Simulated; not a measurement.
# CaC2: from a guess to a relaxed structure, part 3 of 4

Aim: relax a trial structure of CaC2 and see where it ends, then test the end with a random kick.

DFT PBE, scalar-relativistic, plane waves, PAW.

## 7. The kicked end on a coarse mesh

The end of the kicked run is made exact in the group found at a tolerance of 0.05 Å and reduced to its primitive cell.

input.yaml reads:

```yaml
crystal:
  lattice:
    - [3.6745912071, 0.0, 0.0]
    - [0.0, 6.8813974909, 0.0]
    - [-0.4185390234, 0.0, 3.8850314221]
  atoms:
    - { symbol: Ca, position: [0.0681082244, 0.5023874848, 0.2180668073] }
    - { symbol: Ca, position: [0.9318917756, 0.0023874848, 0.7819331927] }
    - { symbol: C, position: [0.4269025766, 0.2818069771, 0.8128390974] }
    - { symbol: C, position: [0.3567945305, 0.8824243218, 0.343873867] }
    - { symbol: C, position: [0.6432054695, 0.3824243218, 0.656126133] }
    - { symbol: C, position: [0.5730974234, 0.7818069771, 0.1871609026] }
basis:
  ecutwfc: 420
kpoints:
  mp_grid: { grid: [6, 4, 4] }
hamiltonian:
  xc: pbe
scf:
  occupations: { method: gaussian, width: 0.1 }
  lower_state_search: "off"
output:
  forces: true
  stress: true
  eigenvalues: true
```

Run with:

```sh
$ dft run input.yaml --threads 1 --pin off --max-ram 2048MiB --backend cpu --events-out ev --progress --plain --runs-dir out
```

Standard output, shortened:

```text
Warning: RAYON_NUM_THREADS=1 ignored (pool sized by the plan → 1); use --threads N
[...]
Pseudopotentials: kind: paw
Pseudopotential: Ca, paw, valence charge 10, recommended cutoff 420 eV (normal), Ca.paw
Pseudopotential: C, paw, valence charge 4, recommended cutoff 420 eV (normal), C.paw
Functional definition: PBE
[...]
Crystal: 6 atoms, lattice volume = 98.238 Å³
[...]
  atom   3  C      0.00607479    -0.00741918     0.00390963
  atom   4  C      0.00400498     0.00536189     0.00247706
  atom   5  C     -0.00400498     0.00536189    -0.00247706
  atom   6  C     -0.00607479    -0.00741918    -0.00390963
[...]
--- Stress (GPa, compression-positive) ---
       -0.059287       0.000000      -0.016782
        0.000000       0.072113       0.000000
       -0.016784       0.000000      -0.015066
  P = ⅓ Tr σ = -0.0007 GPa (-0.007 kbar)
--- Band table (eV; the first three rows and the last of 42) ---
[... band rows left out ...]
[...]
```

Wall time 7.7 s (1 thread of Arm Neoverse V2, shared host); peak memory 0.32 GiB.

The probe gives pressure 0.0 GPa, largest force 0.01 eV/Å, gap on this mesh 2.56 eV. The coarse relaxation is skipped.

## 8. Relaxation on the finer mesh (after the kick)

Edit input.yaml of step 7 so:

```diff
@@ -15,3 +15,3 @@
 kpoints:
-  mp_grid: { grid: [6, 4, 4] }
+  mp_grid: { grid: [6, 4, 6] }
 hamiltonian:
@@ -19,4 +19,3 @@
 scf:
-  occupations: { method: gaussian, width: 0.1 }
-  lower_state_search: "off"
+  occupations: { method: gaussian, width: 0.02 }
 output:
@@ -25 +24,10 @@
   eigenvalues: true
+  write_density: true
+  write_potential: true
+  elf: true
+  volumetric_format: npy
+relax:
+  adjacent_minimum: "off"
+  f_tol: 0.01
+  max_steps: 80
+  cell: { stress_tol: 0.05 }
```

Run with:

```sh
$ dft run input.yaml --threads 1 --pin off --max-ram 2048MiB --backend cpu --events-out ev --progress --plain --runs-dir out
```

Standard output:

```text
Warning: RAYON_NUM_THREADS=1 ignored (pool sized by the plan → 1); use --threads N
Engine: dft, aarch64-unknown-linux-gnu
Pseudopotentials: kind: paw
Pseudopotential: Ca, paw, valence charge 10, recommended cutoff 420 eV (normal), Ca.paw
Pseudopotential: C, paw, valence charge 4, recommended cutoff 420 eV (normal), C.paw
Functional definition: PBE
  parameter kappa = 0.804
  parameter beta = 0.06672455060314922
  exchange = pbe_x(kappa = kappa, mu = beta*pi^2/3)
  correlation = pbe_c(beta = beta)
Crystal: 6 atoms, lattice volume = 98.238 Å³
Basis set: ecut = 420 eV, 1931 PW (Γ), exchange–correlation on 50×96×54 points (8 copies of the dense FFT grid, shifted against one another)
Bands: 24, of which v1, the nominal top of the filled ones, is band 18 counted from 1 (17 counted from 0)
Symmetry: 2 space group operations
Space group: P21 (ITA 4), of the structure as read, at distance tolerance 4.6e-5 Å
k-points: 60 of 144 (time reversal used)
Non-local potential: Ca, projectors of the file, l = 0: 3, l = 1: 2, l = 2: 2
Non-local potential: C, projectors of the file, l = 0: 2, l = 1: 2, l = 2: 1
PAW form: soft (Blöchl's): semilocal exchange-correlation on the pseudo side does not see the compensation charge
PAW one-centre angular grid: Ca, 110 points (default); XC on 64 Gauss nodes
PAW one-centre angular grid: C, 110 points (default); XC on 64 Gauss nodes
Initial density: superposition of atomic densities (neutral atoms: chi_scale 0, normalization atom), corrected by the library's trained network
Initial wavefunctions: pseudopotential atomic-orbital guess
Functional: x = pbe(κ = 0.804, μ = 0.2195149727645171), c = pbe(β = 0.06672455060314922)
SCF iter   1: F=—  HF=-4636.789940 eV  |F-HF|=—  |Δ(HF+E_count)|=         —  Δρ=2.75e-3  dr2=9.08e-3  ethr=1.77e-3  ⟨swp⟩=8.9  Hψ=8523  notcnv=0  defer=1
preconditioner: auto → Resta (q_TF=auto, 2.308 Å⁻¹)  ε∞=3.1  [insulator: Δε(μ)=2.568 eV  Ē_g=14.792 eV  σ=0.020 eV  W_gap=1.00  n_scr=18 (ndim 8)  ℏωp=21.2 eV  f_vac=0.024  D(μ)=0.00/eV (n_scr^D=0)  ε∞_Penn≈3.1]
SCF iter   2: F=—  HF=-4636.794427 eV  |F-HF|=—  |Δ(HF+E_count)|=   4.49e-3  Δρ=1.38e-3  dr2=1.30e-3  ethr=2.52e-5  ⟨swp⟩=3.1  Hψ=2794  notcnv=0  defer=106
SCF iter   3: F=—  HF=-4636.796557 eV  |F-HF|=—  |Δ(HF+E_count)|=   2.13e-3  Δρ=4.95e-4  dr2=2.17e-4  ethr=3.60e-6  ⟨swp⟩=2.3  Hψ=2172  notcnv=0  defer=106
SCF iter   4: F=—  HF=-4636.796839 eV  |F-HF|=—  |Δ(HF+E_count)|=   2.81e-4  Δρ=1.85e-4  dr2=4.42e-5  ethr=6.03e-7  ⟨swp⟩=2.1  Hψ=1989  notcnv=0  defer=106
SCF iter   5: F=—  HF=-4636.796831 eV  |F-HF|=—  |Δ(HF+E_count)|=   7.68e-6  Δρ=6.47e-5  dr2=3.96e-6  ethr=1.23e-7  ⟨swp⟩=2.0  Hψ=1934  notcnv=0  defer=106
SCF iter   6: F=—  HF=-4636.796839 eV  |F-HF|=—  |Δ(HF+E_count)|=   7.87e-6  Δρ=1.39e-5  dr2=2.47e-7  ethr=1.10e-8  ⟨swp⟩=2.0  Hψ=1850  notcnv=0  defer=106
SCF iter   7: F=-4636.796839 eV  HF=-4636.796839 eV  |F-HF|=2.68e-8  |Δ(HF+E_count)|=   6.50e-7  Δρ=3.27e-6  dr2=1.16e-8  ethr=2.78e-10  ⟨swp⟩=14.7  Hψ=10911  notcnv=0
SCF 1 converged in 7 iterations: F = -4636.796839 eV  dr2 = 1.16e-8
relax step   1: F+E_penalty+E_count = -4636.79683939 eV  Δ(F+E_penalty+E_count) = +0.000e0 eV  max|allowed force component| = 9.830e-3 eV/Å  Δτ_max = 0.0000 Å  P = -0.005 GPa  Ω = 98.238 Å³  (7 SCF iters, dr2 threshold 1.00e-7 eV, accepted)
Crystal: 6 atoms, lattice volume = 98.203 Å³
Basis set: ecut = 420 eV, 1929 PW (Γ), exchange–correlation on 50×96×54 points (8 copies of the dense FFT grid, shifted against one another)
Initial density: handed on by an earlier stage of this run
Initial wavefunctions: those handed on with the density
iter 1 solved again at ethr=2.32e-6 eV; its pass at ethr=3.10e-3 eV (dr2=8.34e-4 eV) is discarded
SCF iter   1: F=—  HF=-4636.797091 eV  |F-HF|=—  |Δ(HF+E_count)|=         —  Δρ=1.22e-3  dr2=7.70e-4  ethr=2.32e-6  ⟨swp⟩=2.1  Hψ=8950  notcnv=0
preconditioner: auto → Resta (q_TF=auto, 2.308 Å⁻¹)  ε∞=3.1  [insulator: Δε(μ)=2.560 eV  Ē_g=14.792 eV  σ=0.020 eV  W_gap=1.00  n_scr=18 (ndim 8)  ℏωp=21.2 eV  f_vac=0.028  D(μ)=0.00/eV (n_scr^D=0)  ε∞_Penn≈3.1]
SCF iter   2: F=—  HF=-4636.796948 eV  |F-HF|=—  |Δ(HF+E_count)|=   1.43e-4  Δρ=5.79e-4  dr2=1.63e-4  ethr=2.14e-6  ⟨swp⟩=2.0  Hψ=2038  notcnv=0
SCF iter   3: F=—  HF=-4636.796926 eV  |F-HF|=—  |Δ(HF+E_count)|=   2.12e-5  Δρ=1.35e-4  dr2=2.07e-5  ethr=4.52e-7  ⟨swp⟩=2.0  Hψ=1921  notcnv=0
SCF iter   4: F=—  HF=-4636.796914 eV  |F-HF|=—  |Δ(HF+E_count)|=   1.27e-5  Δρ=4.15e-5  dr2=1.30e-6  ethr=5.76e-8  ⟨swp⟩=2.0  Hψ=2040  notcnv=0
SCF iter   5: F=—  HF=-4636.796915 eV  |F-HF|=—  |Δ(HF+E_count)|=   1.21e-6  Δρ=6.75e-6  dr2=4.40e-8  ethr=3.60e-9  ⟨swp⟩=2.7  Hψ=2202  notcnv=0
SCF iter   6: F=-4636.796915 eV  HF=-4636.796915 eV  |F-HF|=2.01e-9  |Δ(HF+E_count)|=   4.18e-8  Δρ=1.43e-6  dr2=2.15e-9  ethr=4.20e-11  ⟨swp⟩=9.0  Hψ=8262  notcnv=0
SCF 2 converged in 6 iterations: F = -4636.796915 eV  dr2 = 2.15e-9
relax step   2: F+E_penalty+E_count = -4636.79691484 eV  Δ(F+E_penalty+E_count) = -7.545e-5 eV  max|allowed force component| = 1.445e-2 eV/Å  Δτ_max = 0.0073 Å  P = +0.005 GPa  Ω = 98.203 Å³  energy of the carried Pulay correction = +4.383e-5 eV  (6 SCF iters, dr2 threshold 1.51e-8 eV, accepted)
Crystal: 6 atoms, lattice volume = 98.230 Å³
iter 1 solved again at ethr=2.29e-7 eV; its pass at ethr=3.10e-3 eV (dr2=8.26e-5 eV) is discarded
SCF iter   1: F=—  HF=-4636.797030 eV  |F-HF|=—  |Δ(HF+E_count)|=         —  Δρ=4.19e-4  dr2=7.51e-5  ethr=2.29e-7  ⟨swp⟩=3.0  Hψ=8966  notcnv=0
preconditioner: auto → Resta (q_TF=auto, 2.308 Å⁻¹)  ε∞=3.1  [insulator: Δε(μ)=2.554 eV  Ē_g=14.793 eV  σ=0.020 eV  W_gap=1.00  n_scr=18 (ndim 8)  ℏωp=21.2 eV  f_vac=0.029  D(μ)=0.00/eV (n_scr^D=0)  ε∞_Penn≈3.1]
SCF iter   2: F=—  HF=-4636.797012 eV  |F-HF|=—  |Δ(HF+E_count)|=   1.80e-5  Δρ=2.03e-4  dr2=1.58e-5  ethr=2.09e-7  ⟨swp⟩=2.1  Hψ=2032  notcnv=0
SCF iter   3: F=—  HF=-4636.797011 eV  |F-HF|=—  |Δ(HF+E_count)|=   3.05e-7  Δρ=5.55e-5  dr2=3.27e-6  ethr=4.38e-8  ⟨swp⟩=2.0  Hψ=1928  notcnv=0
SCF iter   4: F=—  HF=-4636.797011 eV  |F-HF|=—  |Δ(HF+E_count)|=   4.64e-7  Δρ=1.46e-5  dr2=1.42e-7  ethr=9.08e-9  ⟨swp⟩=2.0  Hψ=2040  notcnv=0
SCF iter   5: F=-4636.797011 eV  HF=-4636.797011 eV  |F-HF|=4.87e-9  |Δ(HF+E_count)|=   6.45e-8  Δρ=2.14e-6  dr2=4.36e-9  ethr=9.52e-11  ⟨swp⟩=9.2  Hψ=8489  notcnv=0
SCF 3 converged in 5 iterations: F = -4636.797011 eV  dr2 = 4.36e-9
relax step   3: F+E_penalty+E_count = -4636.79701107 eV  Δ(F+E_penalty+E_count) = -9.624e-5 eV  max|allowed force component| = 5.927e-3 eV/Å  Δτ_max = 0.0027 Å  P = +0.003 GPa  Ω = 98.230 Å³  energy of the carried Pulay correction = +1.092e-5 eV  (5 SCF iters, dr2 threshold 3.43e-8 eV, accepted)
Initial wavefunctions: pseudopotential atomic-orbital guess (no wavefunctions were taken with the density)
iter 1 solved again at ethr=2.41e-7 eV; its pass at ethr=3.10e-3 eV (dr2=8.67e-5 eV) is discarded
SCF iter   1: F=—  HF=-4636.797001 eV  |F-HF|=—  |Δ(HF+E_count)|=         —  Δρ=9.51e-6  dr2=1.18e-8  ethr=2.41e-7  ⟨swp⟩=3.3  Hψ=12496  notcnv=0
eigensolver tolerance schedule: the retry pair's looser diagonalisation over-reported the residual by 7339.19 of it (diagonalisation noise at 1.33 of the residual, at the tolerance the schedule requests for it); recorded, not acted on — ethr = c·dr2/N_el stays at c = 1.0e-1
preconditioner: auto → Resta (q_TF=auto, 2.308 Å⁻¹)  ε∞=3.1  [insulator: Δε(μ)=2.555 eV  Ē_g=14.793 eV  σ=0.020 eV  W_gap=1.00  n_scr=18 (ndim 8)  ℏωp=21.2 eV  f_vac=0.028  D(μ)=0.00/eV (n_scr^D=0)  ε∞_Penn≈3.1]
SCF iter   2: F=—  HF=-4636.796993 eV  |F-HF|=—  |Δ(HF+E_count)|=   8.49e-6  Δρ=5.19e-6  dr2=4.30e-9  ethr=3.28e-11  ⟨swp⟩=4.1  Hψ=3319  notcnv=0
SCF iter   3: F=—  HF=-4636.796993 eV  |F-HF|=—  |Δ(HF+E_count)|=   4.67e-8  Δρ=9.44e-7  dr2=8.14e-10  ethr=1.19e-11  ⟨swp⟩=2.0  Hψ=2040  notcnv=0
SCF iter   4: F=—  HF=-4636.796993 eV  |F-HF|=—  |Δ(HF+E_count)|=  3.14e-10  Δρ=4.59e-7  dr2=1.44e-10  ethr=2.26e-12  ⟨swp⟩=2.0  Hψ=2040  notcnv=0
SCF iter   5: F=-4636.796993 eV  HF=-4636.796993 eV  |F-HF|=6.82e-11  |Δ(HF+E_count)|=  6.00e-11  Δρ=2.71e-7  dr2=3.80e-11  ethr=1.00e-12  ⟨swp⟩=6.7  Hψ=6495  notcnv=0
SCF 4 converged in 5 iterations: F = -4636.796993 eV  dr2 = 3.80e-11
relax step   4: F+E_penalty+E_count = -4636.79699267 eV  Δ(F+E_penalty+E_count) = +1.841e-5 eV  max|allowed force component| = 5.912e-3 eV/Å  Δτ_max = 0.0000 Å  P = +0.003 GPa  Ω = 98.230 Å³  stress off target by 2.22e-2 GPa  SCF on the basis re-selected at this cell (its energy is not comparable with the rows above)  (5 SCF iters)
basis re-selected at this cell: Δ(F+E_penalty+E_count) = +1.841e-5 eV, ΔP = -0.000 GPa vs the last step (what re-selecting the basis moved, of the pressure what is left beyond the Pulay correction that the steps carried, after the strain that the cell walked since its last selection, with what the two solves' SCF thresholds leave and, on support functions, any second-order correction that the steps lacked; it is no measure of the basis error at this ecutwfc). This SCF's stress stands 2.22e-2 GPa from its target on what of the cell is left free (relax.cell.stress_tol is 5.00e-2 GPa) and its largest allowed force component is 5.91e-3 eV/Å (relax.f_tol is 1.00e-2 eV/Å): within both
SCF converged after 5 iterations
Free energy (F): -4636.796993 eV
Harris-Foulkes:  -4636.796993 eV  (|F-HF|=6.82e-11)
Internal energy: -4636.796993 eV  (E = F + TS)
E sigma→0 (E₀):  -4636.796993 eV
Fermi energy:    5.740284 eV
--- Per-component energies (eV) ---
  E_band       = -309.538904
  E_kinetic    = 901.865292
  E_local      = -1971.690971  (includes V_loc(G=0)·N_el)
  E_nonlocal   = 239.300451
  E_hartree    = 625.707340
  E_xc         = -464.391780
  E_vxc        = -576.919861  (∫ρ·V_xc dr)
  E_paw        = -2111.926382  (= ΣΔE_a)
  E_vpaw       = -153.508483  (= ΣTr[D̂ρ^β])
  E_aug_tail   = 0.000013  (compensation charges beyond the density's cutoff)
  E_ewald      = -1855.660957
  E_smearing   = -0.000000  (= −TS)
  E_closure    = 0.000000  (closes the sum)
  Σ components = -4636.796993   (vs F -4636.796993, Δ=0.00e0)
--- Forces (eV/Å), atoms counted from 1 ---
  atom   1  Ca     0.00129843     0.00082408    -0.00237041
  atom   2  Ca    -0.00129843     0.00082408     0.00237041
  atom   3  C      0.00170681    -0.00152989    -0.00591235
  atom   4  C      0.00229042     0.00070497    -0.00366335
  atom   5  C     -0.00229042     0.00070497     0.00366335
  atom   6  C     -0.00170681    -0.00152989     0.00591235
  max |Σ_I F_I| component: 1.69e-6 eV/Å
--- Stress (GPa, compression-positive) ---
       -0.012711      -0.000000      -0.013502
       -0.000000       0.022221       0.000000
       -0.013502       0.000000      -0.001393
  P = ⅓ Tr σ = 0.0027 GPa (0.027 kbar)
--- Band table (eV; the first three rows and the last of 60) ---
  k-point 0: bands = ["-34.3742", "-34.3653", "-15.5122", "-15.3968", "-15.3734", "-15.3722", "-15.2819", "-15.2665", "-7.9273", "-7.5745", "0.6276", "2.1865", "2.4179", "3.2201", "3.6234", "3.7148", "3.7769", "3.9454", "7.0175", "7.1215", "9.5066", "9.5272", "10.3878", "10.4551"]
  k-point 1: bands = ["-34.3724", "-34.3644", "-15.5028", "-15.4190", "-15.4006", "-15.3785", "-15.2799", "-15.2652", "-7.8576", "-7.5524", "0.7377", "1.9321", "2.1257", "3.3532", "3.3810", "3.7034", "3.7997", "3.9091", "7.2381", "7.7890", "8.9389", "9.6322", "10.2278", "10.5689"]
  k-point 2: bands = ["-34.3685", "-34.3629", "-15.4911", "-15.4608", "-15.4493", "-15.3917", "-15.2751", "-15.2626", "-7.6995", "-7.5238", "0.8419", "1.4193", "1.9502", "2.9267", "3.6027", "3.6772", "3.7681", "3.8688", "7.6974", "8.3063", "8.8423", "9.5729", "10.1688", "10.1800"]
  k-point 59: bands = ["-34.3531", "-34.3531", "-15.4708", "-15.4708", "-15.4409", "-15.4409", "-15.3716", "-15.3716", "-7.4341", "-7.4341", "0.5052", "0.5052", "2.2194", "2.2194", "3.0467", "3.0467", "4.1738", "4.1738", "8.4204", "8.4204", "10.2509", "10.2509", "11.1400", "11.1400"]
--- Relaxed structure (3 steps of the walk, 3 accepted, 1 SCFs on fresh bases) ---
  F+E_penalty+E_count = -4636.79699267 eV   max|allowed force component| = 5.912e-3 eV/Å   (the final SCF, on the basis selected at the relaxed cell)
  cell:  # Å, volume = 98.2298 Å³
    - [3.66967897395854, 0.0, -0.0006672551489303853]
    - [0.0, 6.895075804618139, 0.0]
    - [-0.4186849841145895, 0.0, 3.882261134860961]
  atoms:
    - { symbol: Ca, position: [0.06749000286469943, 0.5025837974890464, 0.21780888355015043] }
    - { symbol: Ca, position: [0.9325099971353006, 0.002583797489046331, 0.7821911164498496] }
    - { symbol: C, position: [0.4276924668949501, 0.28146955462387035, 0.8136432951200158] }
    - { symbol: C, position: [0.3573525302368781, 0.8825654315870832, 0.3438590760407933] }
    - { symbol: C, position: [0.6426474697631219, 0.38256543158708345, 0.6561409239592068] }
    - { symbol: C, position: [0.5723075331050498, 0.7814695546238705, 0.1863567048799843] }
```

It took 54 s on 1 thread of Arm Neoverse V2, shared host; peak memory 0.36 GiB.

Step by step:

| step | E - E(step 1) (eV/cell) | largest force component (eV/Å) | pressure (GPa) | volume (Å³) |
| --- | --- | --- | --- | --- |
| 1 | 0.0000 | 0.0098 | -0.01 | 98.24 |
| 2 | -0.0001 | 0.0144 | 0.00 | 98.20 |
| 3 | -0.0002 | 0.0059 | 0.00 | 98.23 |
| 4 | -0.0002 | 0.0059 | 0.00 | 98.23 |

Step 1 is the start. Step 4 repeats the geometry before it on a plane-wave basis chosen anew for that cell, so its energy need not be comparable with the rows above.

|  | before | after | change |
| --- | --- | --- | --- |
| a (Å) | 3.675 | 3.670 | -0.1 % |
| b (Å) | 6.881 | 6.895 | +0.2 % |
| c (Å) | 3.908 | 3.905 | -0.1 % |
| β (°) | 96.15 | 96.17 | 0.0 % |
| volume (Å³/atom) | 16.37 | 16.37 | 0.0 % |
| shortest distance (Å) | 1.261 | 1.261 | 0.0 % |
| space group (0.01 Å) | P2_1 | P2_1 | same |

The run keeps the 2 symmetry operations of the start, so it could not have lowered the symmetry.

Density in a lattice plane of the grid's cell (edges 3.67 and 6.90 Å, at 0.186 of the third edge), which holds Ca and C.

Values in e/Å³, 12 rows by 6 columns:
```
0.11 0.41 0.88 0.76 0.34 0.12
0.11 0.36 1.21 2.10 1.18 0.29
0.09 0.17 0.61 1.52 1.66 0.37
0.17 0.16 0.22 0.52 0.55 0.21
2.56 1.95 0.20 0.11 0.12 0.35
5.88 4.73 0.37 0.05 0.06 0.78
2.29 1.73 0.17 0.06 0.06 0.29
0.12 0.11 0.08 0.07 0.06 0.05
0.02 0.03 0.06 0.07 0.04 0.02
0.01 0.03 0.04 0.04 0.03 0.01
0.03 0.05 0.06 0.05 0.03 0.02
0.07 0.18 0.26 0.17 0.08 0.04
```
Columns run along the first of these edges and rows up along the second, over one cell in 6 and 12 even steps from the bottom left corner. Atoms in the plane (fractional): Ca at (0.07, 0.50), C at (0.57, 0.78).

ELF in the same plane.

Ten even steps from '0' (0.01) to '9' (0.93):
```
158877765310
158778887631
147789866862
136788405984
114677338994
001367789972
221026899721
888401564116
989820010058
889840000169
999820000059
888400000016
331001110001
000012110000
000122211000
000112110000
000000000000
000000000000
013433210000
036776543100
```
Columns run along the first of these edges and rows up along the second, over one cell in 12 and 20 even steps from the bottom left corner. Atoms in the plane (fractional): Ca at (0.07, 0.50), C at (0.57, 0.78).

Both are smooth fields of the valence electrons: close to the nuclei they are not physical.

Maxima of ELF outside the ion cores: 0.96 on the C–Ca line, 0.9 Å from C; 0.96 beside C, off the lines to its neighbours, 0.8 Å from C; 0.96 in the shell around C, 0.8 Å from C.

(Part 3 of 4 ends here.)
